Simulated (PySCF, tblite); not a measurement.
# CH₁₁NO₂SSi₂, an adsorbate on a surface model (Si site with back bonds C[SiH3], O, O): infrared bands, interaction energy, NMR shifts, core binding energies and electronic excitations, part 2 of 4

tblite 0.8.0 and PySCF 2.14.0. Atoms count from 0, parts from 1. The steps go on from the part before.

## Step 5: NMR shieldings: PBE0/pcSseg-1

The job: settings as JSON, then the geometry in Å.

```
{"job": {"kind": "nmr", "xc": "PBE0", "basis": "pcSseg-1"}, "charge": 0, "multiplicity": 1, "parts": [{"atoms": "0-13", "charge": 0, "multiplicity": 1}, {"atoms": "14-17", "charge": 0, "multiplicity": 1}]}
Si     1.090163     0.500547    -0.319377
C     -0.014663    -0.638315     0.705211
Si    -1.858710    -0.256934     0.476293
O      0.854333     2.077621    -0.125940
O      0.834421     0.083926    -1.866738
S      3.188512     0.150840     0.194712
H      0.171006    -1.674362     0.426278
H      0.248189    -0.552013     1.759223
H     -2.252688    -0.457997    -0.916906
H     -2.621653    -1.172733     1.335483
H     -2.138957     1.121063     0.884181
H      1.307987     2.572853     0.602646
H      1.079591     0.687496    -2.564222
H      3.218619    -1.118244    -0.168604
N      2.317568     3.207888     1.803330
H      1.947604     3.245361     2.744349
H      3.065691     2.524293     1.780956
H      2.708557     4.112869     1.574997
```

With the program's defaults for keys left out, this is: GIAO PBE0/pcSseg-1 NMR shielding, non-relativistic, gas phase.

What it wrote:

```text
coarse grid: 16016 points
cycle   1  E = -1226.2750373251  dE =  5.084e-01  |g| = 1.039e+00  |ddm| = 3.701e+00
cycle   2  E = -1226.0726715963  dE =  2.024e-01  |g| = 1.481e+00  |ddm| = 2.027e+00
cycle   3  E = -1226.4702526778  dE = -3.976e-01  |g| = 1.337e-01  |ddm| = 1.385e+00
cycle   4  E = -1226.4737239577  dE = -3.471e-03  |g| = 5.005e-02  |ddm| = 1.570e-01
cycle   5  E = -1226.4742066854  dE = -4.827e-04  |g| = 1.364e-02  |ddm| = 4.170e-02
cycle   6  E = -1226.4742443715  dE = -3.769e-05  |g| = 3.832e-03  |ddm| = 1.570e-02
cycle   7  E = -1226.4742466183  dE = -2.247e-06  |g| = 1.245e-03  |ddm| = 3.567e-03
final grid: 139312 points
cycle   8  E = -1226.5306325636  dE = -2.552e-05  |g| = 1.181e-02  |ddm| = 2.390e-02
cycle   9  E = -1226.5306057755  dE =  2.679e-05  |g| = 1.659e-02  |ddm| = 2.000e-02
cycle  10  E = -1226.5306599463  dE = -5.417e-05  |g| = 1.040e-03  |ddm| = 1.196e-02
cycle  11  E = -1226.5306601466  dE = -2.002e-07  |g| = 2.353e-04  |ddm| = 1.092e-03
cycle  12  E = -1226.5306601560  dE = -9.489e-09  |g| = 8.407e-05  |ddm| = 2.367e-04
cycle  13  E = -1226.5306601573  dE = -1.278e-09  |g| = 2.289e-05  |ddm| = 8.255e-05
cycle  14  E = -1226.5306601574  dE = -9.209e-11  |g| = 7.759e-06  |ddm| = 2.242e-05
converged SCF energy = -1226.5306601574

GIAO shielding tensors (ppm)
atom      isotropic    diamagn.    paramagn.     s11        s22        s33       span
  0 Si     367.180     880.441    -513.261    336.502    369.096    395.941     59.439
  1 C      185.191     263.610     -78.418    174.387    182.357    198.830     24.443
  2 Si     426.585     881.082    -454.498    404.420    409.017    466.317     61.897
  3 O      243.670     394.320    -150.649    211.603    244.781    274.628     63.025
  4 O      264.293     390.589    -126.296    240.056    259.963    292.862     52.806
  5 S      686.389    1059.370    -372.981    609.450    629.447    820.271    210.821
  6 H       31.623      34.595      -2.972     26.917     30.162     37.792     10.875
  7 H       31.905      34.571      -2.665     27.034     30.870     37.811     10.777
  8 H       27.686      30.084      -2.398     23.733     26.540     32.783      9.051
  9 H       27.768      29.533      -1.766     24.004     25.349     33.949      9.945
 10 H       27.689      30.423      -2.734     23.666     27.070     32.330      8.664
 11 H       21.188      28.389      -7.201      6.058     10.934     46.572     40.514
 12 H       29.527      31.234      -1.708     22.083     23.656     42.841     20.758
 13 H       31.308      32.110      -0.802     23.812     28.040     42.073     18.261
 14 N      247.003     316.642     -69.639    229.179    250.337    261.493     32.315
 15 H       30.828      29.948       0.881     24.614     26.756     41.115     16.501
 16 H       30.426      30.315       0.111     22.724     28.078     40.476     17.751
 17 H       30.768      27.317       3.451     24.610     25.739     41.955     17.345

== part 1 alone, relaxed ==
coarse grid: 13096 points
cycle   1  E = -1169.7992734274  dE =  5.652e-01  |g| = 9.801e-01  |ddm| = 3.403e+00
cycle   2  E = -1169.6299635110  dE =  1.693e-01  |g| = 1.381e+00  |ddm| = 1.742e+00
cycle   3  E = -1169.9712887575  dE = -3.413e-01  |g| = 1.085e-01  |ddm| = 1.160e+00
cycle   4  E = -1169.9737536949  dE = -2.465e-03  |g| = 3.848e-02  |ddm| = 1.401e-01
cycle   5  E = -1169.9740845514  dE = -3.309e-04  |g| = 7.724e-03  |ddm| = 3.634e-02
cycle   6  E = -1169.9740983934  dE = -1.384e-05  |g| = 3.213e-03  |ddm| = 1.115e-02
cycle   7  E = -1169.9741007568  dE = -2.363e-06  |g| = 4.350e-04  |ddm| = 3.468e-03
final grid: 112200 points
cycle   8  E = -1170.0294138736  dE = -2.025e-05  |g| = 8.470e-03  |ddm| = 2.054e-02
cycle   9  E = -1170.0294004389  dE =  1.343e-05  |g| = 1.180e-02  |ddm| = 1.498e-02
cycle  10  E = -1170.0294274706  dE = -2.703e-05  |g| = 6.755e-04  |ddm| = 8.864e-03
cycle  11  E = -1170.0294275547  dE = -8.411e-08  |g| = 1.651e-04  |ddm| = 8.151e-04
cycle  12  E = -1170.0294275607  dE = -5.982e-09  |g| = 5.920e-05  |ddm| = 2.278e-04
cycle  13  E = -1170.0294275615  dE = -8.265e-10  |g| = 1.053e-05  |ddm| = 5.667e-05
converged SCF energy = -1170.0294275615

GIAO shielding tensors (ppm)
atom      isotropic    diamagn.    paramagn.     s11        s22        s33       span
  0 Si     358.957     879.207    -520.251    340.376    344.092    392.403     52.027
  1 C      185.625     262.586     -76.962    176.561    180.641    199.672     23.111
  2 Si     426.440     880.029    -453.590    403.619    411.507    464.193     60.574
  3 O      276.301     389.486    -113.185    255.175    277.397    296.331     41.156
  4 O      263.166     389.741    -126.575    238.646    260.600    290.254     51.608
  5 S      683.538    1057.810    -374.272    605.199    631.789    813.626    208.427
  6 H       31.615      33.593      -1.978     26.799     30.267     37.778     10.979
  7 H       31.789      33.326      -1.537     26.874     30.331     38.163     11.288
  8 H       27.636      29.189      -1.554     23.634     26.697     32.576      8.942
  9 H       27.747      28.704      -0.957     23.963     25.391     33.887      9.924
 10 H       27.720      29.362      -1.642     23.807     26.768     32.586      8.779
 11 H       29.933      31.844      -1.911     22.287     24.514     42.997     20.710
 12 H       29.278      30.513      -1.235     21.952     23.278     42.604     20.652
 13 H       31.254      31.312      -0.058     23.908     28.216     41.639     17.731

== part 2 alone, relaxed ==
coarse grid: 2928 points
cycle   1  E = -56.4475526970  dE = -8.275e-02  |g| = 3.715e-01  |ddm| = 1.418e+00
cycle   2  E = -56.4339105737  dE =  1.364e-02  |g| = 4.575e-01  |ddm| = 4.922e-01
cycle   3  E = -56.4772407016  dE = -4.333e-02  |g| = 1.784e-02  |ddm| = 2.704e-01
cycle   4  E = -56.4772983131  dE = -5.761e-05  |g| = 2.256e-03  |ddm| = 1.090e-02
cycle   5  E = -56.4772992226  dE = -9.095e-07  |g| = 1.507e-04  |ddm| = 1.336e-03
final grid: 27112 points
cycle   6  E = -56.4792308316  dE = -4.669e-06  |g| = 5.626e-03  |ddm| = 7.750e-03
cycle   7  E = -56.4792269858  dE =  3.846e-06  |g| = 7.189e-03  |ddm| = 7.062e-03
cycle   8  E = -56.4792372391  dE = -1.025e-05  |g| = 5.833e-05  |ddm| = 3.922e-03
cycle   9  E = -56.4792372400  dE = -8.979e-10  |g| = 1.474e-05  |ddm| = 5.213e-05
converged SCF energy = -56.4792372400

GIAO shielding tensors (ppm)
atom      isotropic    diamagn.    paramagn.     s11        s22        s33       span
  0 N      267.727     312.443     -44.716    227.775    287.692    287.715     59.940
  1 H       31.719      30.797       0.922     25.920     26.717     42.521     16.601
  2 H       31.716      30.793       0.923     25.918     26.714     42.516     16.598
  3 H       31.715      30.792       0.923     25.918     26.713     42.515     16.597
```

Run time: 57 s. Hardware: 1 thread of Arm Neoverse V2, shared host; peak memory 0.88 GiB.

Shifts follow as δ = σ(reference) − σ, with reference shieldings (ppm) from runs at the same level and on the same kind of geometry: $^{1}$H TMS 31.72, $^{13}$C TMS 186.9, $^{29}$Si TMS 349.2, $^{15}$N NH3 267.7, $^{17}$O H2O 336.1, $^{33}$S CS2 504. The references are single molecules in the gas phase, so shifts against H2O, NH3, PH3, H3PO4 or CFCl3 are not on the usual liquid scales and can be off by tens of ppm.

| atoms | environment | σ (ppm) | δ (ppm) |
| --- | --- | --- | --- |
| C1 | carbon bonded to 2 Si, 2 H | 185.2 | 1.7 |
| H11 | hydrogen on an oxygen bonded to Si | 21.19 | 10.53 |
| H8 | hydrogen on a silicon bonded to C | 27.69 | 4.03 |
| H10 | hydrogen on a silicon bonded to C | 27.69 | 4.03 |
| H9 | hydrogen on a silicon bonded to C | 27.77 | 3.95 |
| H12 | hydrogen on an oxygen bonded to Si | 29.53 | 2.19 |
| H16 | hydrogen on a nitrogen | 30.43 | 1.29 |
| H17 | hydrogen on a nitrogen | 30.77 | 0.95 |
| H15 | hydrogen on a nitrogen | 30.83 | 0.89 |
| H13 | hydrogen on a sulfur bonded to Si | 31.31 | 0.41 |
| H6 | hydrogen on a carbon bonded to 2 Si | 31.62 | 0.09 |
| H7 | hydrogen on a carbon bonded to 2 Si | 31.91 | -0.19 |
| Si0 | silicon bonded to C, 2 O, S | 367.2 | -18.0 |
| Si2 | silicon bonded to C, 3 H | 426.6 | -77.4 |
| O3 | oxygen bonded to Si, H | 243.7 | 92.4 |
| O4 | oxygen bonded to Si, H | 264.3 | 71.8 |
| S5 | sulfur bonded to Si, H | 686 | -183 |
| N14 | nitrogen bonded to 3 H | 247.0 | 20.7 |

The run also stored atomic charges by several schemes (e):

| atoms | Mulliken | IAO | Hirshfeld | ESP fit |
| --- | --- | --- | --- | --- |
| Si0 | 1.13 | 1.37 | 0.44 | 0.86 |
| C1 | -0.86 | -0.87 | -0.26 | -0.49 |
| Si2 | 0.48 | 0.61 | 0.31 | 0.56 |
| O3 | -0.59 | -0.83 | -0.34 | -0.72 |
| O4 | -0.54 | -0.79 | -0.31 | -0.71 |
| S5 | -0.50 | -0.41 | -0.19 | -0.56 |
| N14 | -0.51 | -0.67 | -0.21 | -0.82 |

Mayer bond orders: Si0–C1 0.88, C1–Si2 0.92, Si0–O3 1.12, Si0–O4 1.08, Si0–S5 0.91.

Against the parts alone, each relaxed by itself:

| atom | σ alone (ppm) | σ in the cluster | shift on binding (ppm) |
| --- | --- | --- | --- |
| O3 | 276.30 | 243.67 | +32.63 |
| N14 | 267.73 | 247.00 | +20.72 |
| Si0 | 358.96 | 367.18 | -8.22 |
| S5 | 683.54 | 686.39 | -2.85 |
| O4 | 263.17 | 264.29 | -1.13 |
| H11 | 29.93 | 21.19 | +8.74 |
| H16 | 31.72 | 30.43 | +1.29 |
| H17 | 31.71 | 30.77 | +0.95 |
| H15 | 31.72 | 30.83 | +0.89 |

## Step 6: Core-electron binding energies: SCAN, X2C

Settings changed since step 5:

```diff
@@ -1,2 +1,2 @@
-{"job": {"kind": "nmr", "xc": "PBE0", "basis": "pcSseg-1"}, "charge": 0, "multiplicity": 1, "parts": [{"atoms": "0-13", "charge": 0, "multiplicity": 1}, {"atoms": "14-17", "charge": 0, "multiplicity": 1}]}
+{"job": {"kind": "xps", "holes": 2}, "charge": 0, "multiplicity": 1, "parts": [{"atoms": "0-13", "charge": 0, "multiplicity": 1}, {"atoms": "14-17", "charge": 0, "multiplicity": 1}]}
 Si     1.090163     0.500547    -0.319377
```

Method: delta-SCF UKS SCAN, pcX-2 on the ionised atom, pcseg-1 elsewhere, spin-free X2C.

What it wrote:

```text
ground state, core basis on atom 3 (O), 196 functions
  cycle   1  E = -1229.08071239  |g| = 1.16e+00
  cycle   2  E = -1228.54148133  |g| = 2.02e+00
  cycle   3  E = -1229.32215844  |g| = 2.75e-01
  cycle   4  E = -1229.33782881  |g| = 9.10e-02
  cycle   5  E = -1229.33944566  |g| = 3.01e-02
  cycle   6  E = -1229.33960591  |g| = 1.24e-02
  cycle   7  E = -1229.33963951  |g| = 3.99e-03
  cycle   8  E = -1229.33964147  |g| = 1.12e-03
  cycle   9  E = -1229.33964156  |g| = 2.31e-04
  E(ground) = -1229.42849204 Eh
hole in O 1s of atom 3
  cycle   1  E = -1208.76583047  |g| = 2.23e+00
  cycle   2  E = -1208.23451162  |g| = 2.23e+00
  cycle   3  E = -1209.50412877  |g| = 4.82e-01
  cycle   4  E = -1209.54716366  |g| = 3.10e-01
  cycle   5  E = -1209.59018021  |g| = 5.65e-02
  cycle   6  E = -1209.59081397  |g| = 3.50e-02
  cycle   7  E = -1209.59137493  |g| = 4.54e-03
  cycle   8  E = -1209.59138201  |g| = 2.48e-03
  cycle   9  E = -1209.59138624  |g| = 7.05e-04
  cycle  10  E = -1209.59138593  |g| = 2.99e-04
  E(ion) = -1209.68219148 Eh   <S^2> = 0.7614   hole on atom = 1.000   binding energy = 537.324 eV
ground state, core basis on atom 14 (N), 196 functions
  cycle   1  E = -1229.31692783  |g| = 1.09e-01
  cycle   2  E = -1229.31404030  |g| = 1.48e-01
  cycle   3  E = -1229.31796124  |g| = 2.93e-02
  cycle   4  E = -1229.31811125  |g| = 8.88e-03
  cycle   5  E = -1229.31812642  |g| = 1.13e-03
  cycle   6  E = -1229.31812729  |g| = 3.67e-04
  E(ground) = -1229.40877701 Eh
hole in N 1s of atom 14
  cycle   1  E = -1213.71225111  |g| = 1.85e+00
  cycle   2  E = -1206.19048927  |g| = 3.34e+00
  cycle   3  E = -1214.14842487  |g| = 5.86e-01
  cycle   4  E = -1214.29458661  |g| = 4.41e-01
  cycle   5  E = -1214.37270015  |g| = 1.84e-01
  cycle   6  E = -1214.38489277  |g| = 5.35e-02
  cycle   7  E = -1214.38606310  |g| = 1.43e-02
  cycle   8  E = -1214.38615946  |g| = 4.97e-03
  cycle   9  E = -1214.38617043  |g| = 1.78e-03
  cycle  10  E = -1214.38617311  |g| = 8.48e-04
  cycle  11  E = -1214.38617227  |g| = 2.76e-04
  E(ion) = -1214.47605201 Eh   <S^2> = 0.7636   hole on atom = 1.000   binding energy = 406.340 eV

== part 1 alone, relaxed ==
ground state, core basis on atom 3 (O), 167 functions
  cycle   1  E = -1172.55433645  |g| = 1.09e+00
  cycle   2  E = -1172.11884419  |g| = 1.86e+00
  cycle   3  E = -1172.76852263  |g| = 2.09e-01
  cycle   4  E = -1172.77808562  |g| = 6.97e-02
  cycle   5  E = -1172.77933404  |g| = 1.78e-02
  cycle   6  E = -1172.77937974  |g| = 1.08e-02
  cycle   7  E = -1172.77940602  |g| = 2.89e-03
  cycle   8  E = -1172.77940796  |g| = 9.63e-04
  cycle   9  E = -1172.77940708  |g| = 1.88e-04
  E(ground) = -1172.86256700 Eh
hole in O 1s of atom 3
  cycle   1  E = -1152.16105885  |g| = 2.22e+00
  cycle   2  E = -1150.10509407  |g| = 2.54e+00
  cycle   3  E = -1152.66405397  |g| = 7.41e-01
  cycle   4  E = -1152.93374997  |g| = 2.62e-01
  cycle   5  E = -1152.96604578  |g| = 1.18e-01
  cycle   6  E = -1152.97269644  |g| = 4.03e-02
  cycle   7  E = -1152.97338399  |g| = 1.53e-02
  cycle   8  E = -1152.97348836  |g| = 5.14e-03
  cycle   9  E = -1152.97350211  |g| = 1.65e-03
  cycle  10  E = -1152.97350210  |g| = 7.65e-04
  cycle  11  E = -1152.97350288  |g| = 1.87e-04
  E(ion) = -1153.05822796 Eh   <S^2> = 0.7611   hole on atom = 1.000   binding energy = 538.904 eV

== part 2 alone, relaxed ==
ground state, core basis on atom 0 (N), 60 functions
  cycle   1  E = -56.53503646  |g| = 4.43e-01
  cycle   2  E = -56.47592218  |g| = 6.97e-01
  cycle   3  E = -56.57723057  |g| = 2.57e-02
  cycle   4  E = -56.57730579  |g| = 5.61e-03
  cycle   5  E = -56.57730851  |g| = 1.52e-03
  cycle   6  E = -56.57730884  |g| = 2.83e-05
  E(ground) = -56.57670074 Eh
hole in N 1s of atom 0
  cycle   1  E = -41.01551390  |g| = 1.84e+00
  cycle   2  E = -40.69888642  |g| = 1.85e+00
  cycle   3  E = -41.65497916  |g| = 2.80e-01
  cycle   4  E = -41.67517513  |g| = 1.68e-02
  cycle   5  E = -41.67526361  |g| = 6.78e-03
  cycle   6  E = -41.67528384  |g| = 1.59e-03
  cycle   7  E = -41.67528600  |g| = 5.24e-04
  cycle   8  E = -41.67528622  |g| = 1.07e-04
  E(ion) = -41.67418403 Eh   <S^2> = 0.7638   hole on atom = 1.000   binding energy = 405.518 eV
```

It took 52 s on 1 thread of Arm Neoverse V2, shared host; peak memory 0.59 GiB.

Binding energies by hole, beside the orbital energy of the ground state; the difference holds orbital relaxation and, for a density functional, its self-interaction error:

| hole | stands for | environment | ΔSCF (eV) | −ε (eV) | ⟨S²⟩ |
| --- | --- | --- | --- | --- | --- |
| O1s on O3 | O3 | oxygen bonded to Si, H | 537.32 | 515.8 | 0.761 |
| N1s on N14 | N14 | nitrogen bonded to 3 H | 406.34 | 386.5 | 0.764 |

Against the parts alone, each relaxed by itself:

| hole | alone (eV) | in the cluster | change (eV) |
| --- | --- | --- | --- |
| O1s on O3 | 538.90 | 537.32 | -1.58 |
| N1s on N14 | 405.52 | 406.34 | +0.82 |

(Part 2 of 4 ends here.)
